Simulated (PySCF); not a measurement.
**C₆H₁₀N₂: runs on many settings**

Aim: see how C₆H₁₀N₂ (`CC#C[C@H](N)/C=N/C`) answers to the choice of functional, basis, grid and SCF options, and what happens with inputs that are wrong on purpose.

Computed with PySCF 2.14.0, with density-fitted response routines of our own, on a single molecule, in the gas phase or a continuum. Atoms are numbered from 0 throughout.

### Step 1. The molecule as given

18 atoms, charge 0, multiplicity 1; geometry from: GFN2-xTB.

Bonds of the start (Å): C0–C1 1.45, C1–C2 1.20, C2–C3 1.46, C3–N4 1.45, C3–C5 1.51, C5–N6 1.25, N6–C7 1.43, C0–H8 1.09, C0–H9 1.09, C0–H10 1.09, C3–H11 1.10, N4–H12 1.02, N4–H13 1.01, C5–H14 1.10, C7–H15 1.09, C7–H16 1.09, C7–H17 1.10.

### Step 2. Indirect couplings: KT2/pcSseg-0

What the job is given:

```
{"job": {"kind": "j", "xc": "KT2", "basis": "pcSseg-0"}, "charge": 0, "multiplicity": 1}
C      3.377750     1.391341    -0.528958
C      2.243163     0.535907    -0.258207
C      1.320469    -0.187296    -0.009358
C      0.167717    -1.049229     0.230325
N      0.110552    -2.107204    -0.765974
C     -1.064161    -0.175065     0.286330
N     -2.023336    -0.380464    -0.493933
C     -3.192385     0.438111    -0.455558
H      3.178132     2.400899    -0.170420
H      3.566585     1.427679    -1.601465
H      4.264388     1.006032    -0.026284
H      0.290655    -1.523179     1.217942
H      0.077986    -1.692028    -1.691891
H     -0.755509    -2.622381    -0.644552
H     -1.044896     0.629961     1.037683
H     -3.312690     0.904631    -1.434229
H     -4.054976    -0.208146    -0.286945
H     -3.158205     1.216749     0.319076
```

With the program's defaults for keys left out, this is: KT2/pcSseg-0 indirect spin-spin coupling, non-relativistic, gas phase.

Launch:

```sh
OMP_NUM_THREADS=1 python probes_run.py task.json out
```

This one command runs all jobs of the session in turn.

Log:

```text
coarse grid: 14840 points
cycle   1  E = -349.0659817659  dE =  8.609e-01  |g| = 4.810e-01  |ddm| = 4.531e+00
cycle   2  E = -348.9635338996  dE =  1.024e-01  |g| = 8.230e-01  |ddm| = 2.030e+00
cycle   3  E = -349.1152131614  dE = -1.517e-01  |g| = 2.336e-01  |ddm| = 1.359e+00
cycle   4  E = -349.1284259278  dE = -1.321e-02  |g| = 5.422e-02  |ddm| = 3.058e-01
cycle   5  E = -349.1288448037  dE = -4.189e-04  |g| = 3.316e-02  |ddm| = 8.847e-02
cycle   6  E = -349.1290921098  dE = -2.473e-04  |g| = 1.273e-02  |ddm| = 4.653e-02
cycle   7  E = -349.1291326751  dE = -4.057e-05  |g| = 1.547e-03  |ddm| = 1.643e-02
cycle   8  E = -349.1291333514  dE = -6.763e-07  |g| = 3.434e-04  |ddm| = 3.600e-03
final grid: 142952 points
cycle   9  E = -349.1751672125  dE = -5.062e-05  |g| = 1.647e-02  |ddm| = 7.304e-02
cycle  10  E = -349.1751191470  dE =  4.807e-05  |g| = 2.157e-02  |ddm| = 5.305e-02
cycle  11  E = -349.1752239599  dE = -1.048e-04  |g| = 6.567e-03  |ddm| = 3.423e-02
cycle  12  E = -349.1752346664  dE = -1.071e-05  |g| = 6.984e-04  |ddm| = 7.830e-03
cycle  13  E = -349.1752347725  dE = -1.061e-07  |g| = 2.313e-04  |ddm| = 1.100e-03
cycle  14  E = -349.1752347831  dE = -1.064e-08  |g| = 1.128e-04  |ddm| = 4.310e-04
cycle  15  E = -349.1752347862  dE = -3.135e-09  |g| = 3.214e-05  |ddm| = 1.459e-04
cycle  16  E = -349.1752347865  dE = -2.606e-10  |g| = 6.505e-06  |ddm| = 4.596e-05
converged SCF energy = -349.1752347865

Indirect spin-spin couplings (Hz)
  i      j    bonds     total        FC       PSO       DSO        SD
  0 C    1 C    1    116.128   117.278    -1.339     0.189         -
  0 C    2 C    2      6.424     6.927    -0.375    -0.127         -
  0 C    3 C    3      2.957     3.022    -0.012    -0.053         -
  0 C    4 N    4      1.240     1.228    -0.002     0.015     0.000
  0 C    5 C    4     -1.994    -1.977     0.005    -0.022         -
  0 C    6 N    5      0.197     0.188    -0.000     0.013    -0.004
  0 C    8 H    1    141.951   139.790     1.491     0.670         -
  0 C    9 H    1    142.510   140.366     1.476     0.669         -
  0 C   10 H    1    143.120   140.984     1.470     0.666         -
  0 C   11 H    4     -2.316    -2.178     0.072    -0.210         -
  0 C   13 H    5     -0.406    -0.240     0.098    -0.264         -
  1 C    2 C    1    359.196   353.721     5.295     0.180         -
  1 C    3 C    2      7.910     8.314    -0.312    -0.092         -
  1 C    4 N    3     -4.707    -4.782     0.048     0.020     0.008
  1 C    5 C    3      7.046     7.144    -0.077    -0.021         -
  1 C    6 N    4     -1.063    -1.110     0.055     0.018    -0.026
  1 C    7 C    5      0.551     0.572     0.013    -0.034         -
  1 C    8 H    2    -18.065   -17.905    -0.009    -0.151         -
  1 C    9 H    2    -18.141   -17.987    -0.007    -0.147         -
  1 C   10 H    2    -18.112   -17.939    -0.019    -0.154         -
  1 C   11 H    3      8.019     7.969     0.392    -0.342         -
  1 C   12 H    4     -0.563    -0.433    -0.083    -0.047         -
  1 C   13 H    4      1.883     2.075     0.235    -0.427         -
  1 C   14 H    4     -0.416    -0.337    -0.037    -0.042         -
  1 C   15 H    6      0.162     0.228     0.016    -0.082         -
  2 C    3 C    1    129.574   130.551    -1.273     0.295         -
  2 C    4 N    2     -0.693    -0.735     0.031    -0.015     0.026
  2 C    5 C    2    -11.275   -11.289    -0.069     0.082         -
  2 C    6 N    3     -3.434    -3.414    -0.043     0.011     0.011
  2 C    7 C    4     -2.169    -2.164     0.032    -0.038         -
  2 C    8 H    3      9.422     9.489     0.299    -0.365         -
  2 C    9 H    3      9.296     9.358     0.306    -0.368         -
  2 C   10 H    3      8.962     9.039     0.279    -0.357         -
  2 C   11 H    2    -20.633   -20.697     0.014     0.050         -
  2 C   12 H    3      2.701     2.524    -0.005     0.182         -
  2 C   13 H    3     13.129    13.399     0.231    -0.501         -
  2 C   14 H    3      1.135     0.953     0.006     0.176         -
  2 C   15 H    5      3.406     3.449     0.055    -0.097         -
  2 C   16 H    5      2.063     2.168     0.105    -0.210         -
  3 C    4 N    1    -10.560   -10.049     0.166    -0.105    -0.572
  3 C    5 C    1     81.437    82.213    -1.074     0.299         -
  3 C    6 N    2    -11.885   -12.274     0.427    -0.004    -0.034
  3 C    7 C    3     15.754    15.860    -0.036    -0.070         -
  3 C    8 H    4     -2.192    -2.057     0.036    -0.171         -
  3 C    9 H    4     -2.309    -2.171     0.034    -0.173         -
  3 C   10 H    4     -2.373    -2.242     0.037    -0.167         -
  3 C   11 H    1    153.276   151.115     0.909     1.252         -
  3 C   12 H    2     -5.480    -5.424     0.092    -0.148         -
  3 C   13 H    2     -3.125    -3.163     0.182    -0.144         -
  3 C   14 H    2     13.657    13.749    -0.055    -0.038         -
  3 C   15 H    4     -2.173    -2.019     0.085    -0.239         -
  3 C   16 H    4     -2.296    -2.142     0.082    -0.237         -
  3 C   17 H    4     -1.017    -0.902     0.080    -0.195         -
  4 N    5 C    2     -4.312    -4.602     0.305    -0.004    -0.011
  4 N    6 N    3      0.342     0.413    -0.080     0.005     0.004
  4 N    7 C    4     -0.441    -0.473     0.012     0.023    -0.003
  4 N    8 H    5     -1.661    -1.704    -0.031     0.076    -0.002
  4 N    9 H    5     -2.254    -2.277    -0.014     0.030     0.008
  4 N   10 H    5     -0.229    -0.259    -0.023     0.051     0.002
  4 N   11 H    2     -0.929    -0.833    -0.170     0.036     0.039
  4 N   12 H    1    -64.768   -62.336    -2.223    -0.406     0.196
  4 N   13 H    1    -62.411   -59.982    -2.231    -0.399     0.201
  4 N   14 H    3      0.319     0.107     0.037     0.184    -0.009
  5 C    6 N    1    -32.346   -37.614     7.074    -0.097    -1.709
  5 C    7 C    2    -10.911   -10.369    -0.483    -0.059         -
  5 C    8 H    5      2.936     2.952    -0.001    -0.016         -
  5 C    9 H    5      0.404     0.459     0.036    -0.091         -
  5 C   10 H    5      3.199     3.285     0.052    -0.138         -
  5 C   11 H    2     -9.718    -9.817     0.011     0.087         -
  5 C   12 H    3      0.305     0.434    -0.133     0.005         -
  5 C   13 H    3      1.441     1.555    -0.195     0.081         -
  5 C   14 H    1    160.367   159.293    -0.087     1.161         -
  5 C   15 H    3     12.536    12.991    -0.032    -0.423         -
  5 C   16 H    3     12.874    13.328    -0.015    -0.439         -
  5 C   17 H    3     10.238    10.681    -0.529     0.086         -
  6 N    7 C    1     -4.704    -5.126     0.874    -0.089    -0.362
  6 N    8 H    6     -0.469    -0.498     0.000     0.036    -0.008
  6 N   10 H    6     -0.196    -0.253    -0.009     0.066     0.001
  6 N   11 H    3     -3.649    -3.933     0.140     0.129     0.015
  6 N   12 H    4      0.581     0.582     0.072    -0.102     0.028
  6 N   13 H    4      0.843     0.897     0.074    -0.151     0.023
  6 N   14 H    2      6.730     4.911     1.564     0.195     0.060
  6 N   15 H    2      3.191     3.075     0.104     0.039    -0.027
  6 N   16 H    2      2.797     2.658     0.122     0.041    -0.024
  6 N   17 H    2      1.537     1.157     0.258     0.096     0.026
  7 C   10 H    7      0.164     0.243     0.054    -0.133         -
  7 C   11 H    4     -1.947    -1.790     0.126    -0.283         -
  7 C   14 H    3     14.257    14.460    -0.193    -0.010         -
  7 C   15 H    1    151.980   150.196     1.019     0.766         -
  7 C   16 H    1    152.507   150.723     1.021     0.763         -
  7 C   17 H    1    133.406   131.582     1.025     0.799         -
  8 H    9 H    2    -15.911   -14.540     1.282    -2.653         -
  8 H   10 H    2    -15.656   -14.282     1.286    -2.659         -
  8 H   12 H    6     -0.494    -0.148     0.174    -0.521         -
  8 H   16 H    8     -0.230     0.050     0.174    -0.454         -
  9 H   10 H    2    -15.741   -14.364     1.283    -2.660         -
  9 H   11 H    5      2.442     3.040     0.371    -0.969         -
  9 H   14 H    6     -0.360    -0.044     0.175    -0.491         -
  9 H   16 H    8     -0.323    -0.023     0.192    -0.492         -
  9 H   17 H    8     -0.184    -0.003     0.103    -0.283         -
 10 H   11 H    5      3.518     3.840     0.126    -0.448         -
 10 H   12 H    6     -0.376    -0.044     0.158    -0.490         -
 10 H   13 H    6     -0.607    -0.036     0.343    -0.914         -
 10 H   14 H    6     -0.418    -0.116     0.168    -0.469         -
 10 H   15 H    8     -0.245     0.037     0.176    -0.458         -
 10 H   16 H    8     -0.352    -0.006     0.231    -0.577         -
 10 H   17 H    8     -0.261    -0.016     0.161    -0.407         -
 11 H   12 H    3      7.972     9.951     1.379    -3.358         -
 11 H   13 H    3      0.503     0.800     0.182    -0.479         -
 11 H   14 H    3      0.655     0.635     0.141    -0.121         -
 11 H   15 H    5      1.579     2.326     0.540    -1.288         -
 11 H   16 H    5      2.800     3.268     0.306    -0.774         -
 11 H   17 H    5     -0.379     0.012     0.318    -0.708         -
 12 H   13 H    2     -9.321    -7.791     1.809    -3.339         -
 12 H   14 H    4     -1.477    -0.518     0.690    -1.649         -
 12 H   16 H    6     -0.364     0.020     0.220    -0.605         -
 12 H   17 H    6     -0.558    -0.028     0.362    -0.892         -
 13 H   14 H    4     -1.346    -0.392     0.674    -1.628         -
 13 H   15 H    6     -0.328     0.004     0.195    -0.527         -
 13 H   17 H    6     -0.551    -0.043     0.359    -0.867         -
 14 H   15 H    4     -3.510    -2.683     0.377    -1.204         -
 14 H   16 H    4     -3.481    -2.612     0.409    -1.278         -
 14 H   17 H    4      0.653    -0.228    -0.912     1.793         -
 15 H   16 H    2    -17.684   -16.380     1.074    -2.378         -
 15 H   17 H    2    -11.973   -10.594     1.014    -2.392         -
 16 H   17 H    2    -11.609   -10.218     1.022    -2.414         -
```

Run time: 27 s. Hardware: 1 thread of Intel Xeon Platinum 8259CL at 2.50GHz, shared host; peak memory 0.46 GiB.

This basis has no tight s functions, so the Fermi-contact terms are rough.

Beyond four bonds or across contacts, the largest of 1 Hz or more: H10–H11 3.5 Hz, C2–H15 3.4 Hz, C5–H10 3.2 Hz, C5–H8 2.9 Hz.

A choice of the couplings up to four bonds, sorted by the number of bonds, with means over like pairs; isotopes 13C, 1H, 15N:

```csv
pair,bonds,J (Hz),Fermi contact (Hz),dihedral (°)
C1–C2,1,359.2,353.7,–
C5–H14,1,160.4,159.3,–
C3–H11,1,153.3,151.1,–
C7–H15,1,146.0,144.2,–
C0–H8,1,142.5,140.4,–
C2–C3,1,129.6,130.6,–
C0–C1,1,116.1,117.3,–
C3–C5,1,81.4,82.2,–
N4–H12,1,-63.6,-61.2,–
C2–H11,2,-20.6,-20.7,–
C1–H8,2,-18.1,-17.9,–
H8–H9,2,-15.8,-14.4,–
H15–H16,2,-13.8,-12.4,–
C3–H14,2,13.7,13.7,–
C3–N6,2,-11.9,-12.3,–
C2–C5,2,-11.3,-11.3,–
C5–C7,2,-10.9,-10.4,–
C5–H11,2,-9.7,-9.8,–
C3–C7,3,15.8,15.9,-180
C7–H14,3,14.3,14.5,0
C5–H15,3,11.9,12.3,–
C2–H8,3,9.2,9.3,–
C1–H11,3,8.0,8.0,–
C2–H12,3,7.9,8.0,–
C1–C5,3,7.0,7.1,–
C1–N4,3,-4.7,-4.8,–
H11–H12,3,4.2,5.4,–
C0–H11,4,-2.3,-2.2,–
C3–H8,4,-2.3,-2.2,–
C2–C7,4,-2.2,-2.2,–
H14–H15,4,-2.1,-1.8,–
C0–C5,4,-2.0,-2.0,–
C7–H11,4,-1.9,-1.8,–
C3–H15,4,-1.8,-1.7,–
H12–H14,4,-1.4,-0.5,–
C0–N4,4,1.2,1.2,–
```

Means hide unlike values in this fixed geometry: C2–H12 from 2.7 to 13.1 Hz; H11–H12 from 0.5 to 8.0 Hz; H14–H15 from -3.5 to 0.7 Hz. They hold only if the pairs exchange fast.

The spin-dipole term was solved for some atoms only; pairs without it lack that part.

Quadrupole couplings from the field gradients of the same density:

```csv
atom,isotope,eQq/h (MHz),η
N4,14N,-6.288,0.22
N6,14N,-5.486,0.22
```

(Part 1 of 2 ends here.)
